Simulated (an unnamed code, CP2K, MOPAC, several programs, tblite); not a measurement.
# Many methods on one cell: CdHgO₂ (ordering on zincblende)

CdHgO₂, ordered on the zincblende lattice (I-42d) with 8 atoms a cell, relaxed with r2SCAN in the unnamed code, was computed with several methods. The symmetry is I-42d (No. 122, tetragonal); conventional cell a = 5.141 Å, c = 10.298 Å, 17.01 Å³ an atom. Cd has 4 O at 2.19 Å; O has 2 Cd at 2.19 Å and 2 Hg at 2.27 Å; Hg has 4 O at 2.27 Å. No spin polarisation and no zero-point or thermal motion; the cell was built from a prototype and may be hypothetical.

Space group I-42d (No. 122). a = 5.141 Å, b = 5.141 Å, c = 10.298 Å, α = 90.00°, β = 90.00°, γ = 90.00°
```
atom  site  symmetry       x       y       z
  Cd    4a      -4..  0.0000  0.0000  0.0000
   O    8d       .2.  0.2375  0.2500  0.1250
  Hg    4b      -4..  0.5000  0.5000  0.0000
```

Gaps and times are for a single point on this cell; volume and bulk modulus come from each method's own relaxation or energy curve at fixed shape, which is too stiff where a cell has free coordinates or axes. Times are rough, from shared hosts (Arm Neoverse V1), and each method has its own mesh and cell size. A double dagger marks a value from a curve with shape and coordinates held. A star marks a curve whose lowest point is an end point. PM6 (MOPAC), PM7 (MOPAC), GFN1-xTB (tblite), GFN2-xTB (tblite) treat a cluster of cells at its zone centre, which samples few k points: where these miss a band edge, the gap comes out too large for that reason alone. Gaps from k meshes are read at a limited set of points (mesh, symmetry points, PBE's band edges), so each method's own least gap may be somewhat smaller. xTB and the PM methods were fitted mostly to molecules, and can miss a solid's gap by electronvolts. Minimal bases can be far off for gaps. d marks a direct gap, i an indirect one (no mark: not told apart), a dash a value that wasn't computed or didn't pass its checks.

```json
{"method": "GFN1-xTB (tblite)", "kind": "tight binding", "gap (eV)": "0", "own volume (Å³/atom)": "16.32‡", "bulk modulus (GPa)": "48‡", "atoms computed": "64"}
{"method": "PM6 (MOPAC)", "kind": "semi-empirical", "gap (eV)": "1.86", "own volume (Å³/atom)": "–", "bulk modulus (GPa)": "–", "atoms computed": "64"}
{"method": "PM7 (MOPAC)", "kind": "semi-empirical", "gap (eV)": "6.64", "own volume (Å³/atom)": "15.93‡", "bulk modulus (GPa)": "228‡", "atoms computed": "64"}
{"method": "GFN2-xTB (tblite)", "kind": "tight binding", "gap (eV)": "0", "own volume (Å³/atom)": "–", "bulk modulus (GPa)": "–", "atoms computed": "64"}
{"method": "light PBE (260 eV, its own mesh)", "kind": "light plane-wave", "gap (eV)": "0.01", "own volume (Å³/atom)": "–", "bulk modulus (GPa)": "–", "atoms computed": "8", "processor time": "9.6 s"}
{"method": "PBE/SZV (CP2K)", "kind": "small basis", "gap (eV)": "0.01", "own volume (Å³/atom)": "18.59*‡", "bulk modulus (GPa)": "–", "atoms computed": "8"}
{"method": "PBE", "kind": "semilocal", "gap (eV)": "0.01", "own volume (Å³/atom)": "17.71", "bulk modulus (GPa)": "86‡", "atoms computed": "8", "processor time": "55 s"}
{"method": "PBE/DZVP (CP2K)", "kind": "small basis", "gap (eV)": "0.01", "own volume (Å³/atom)": "17.99‡", "bulk modulus (GPa)": "85‡", "atoms computed": "8"}
{"method": "r2SCAN", "kind": "semilocal", "gap (eV)": "0.01", "own volume (Å³/atom)": "17.01", "bulk modulus (GPa)": "102‡", "atoms computed": "8", "processor time": "120 s"}
```

Volumes against r2SCAN's: PBE +4.1 %.

With PBE and r2SCAN the bands overlap or touch, or nearly. Semilocal functionals can close a real gap, so this doesn't show a metal; small gaps of other methods may in turn close between the points read or with spin-orbit coupling, and the solid may be a semimetal.

Spin-orbit coupling is left out; in compounds of Pb, Bi, Tl or Hg it can lower a gap by up to about 1 eV, split its edges or invert the bands.
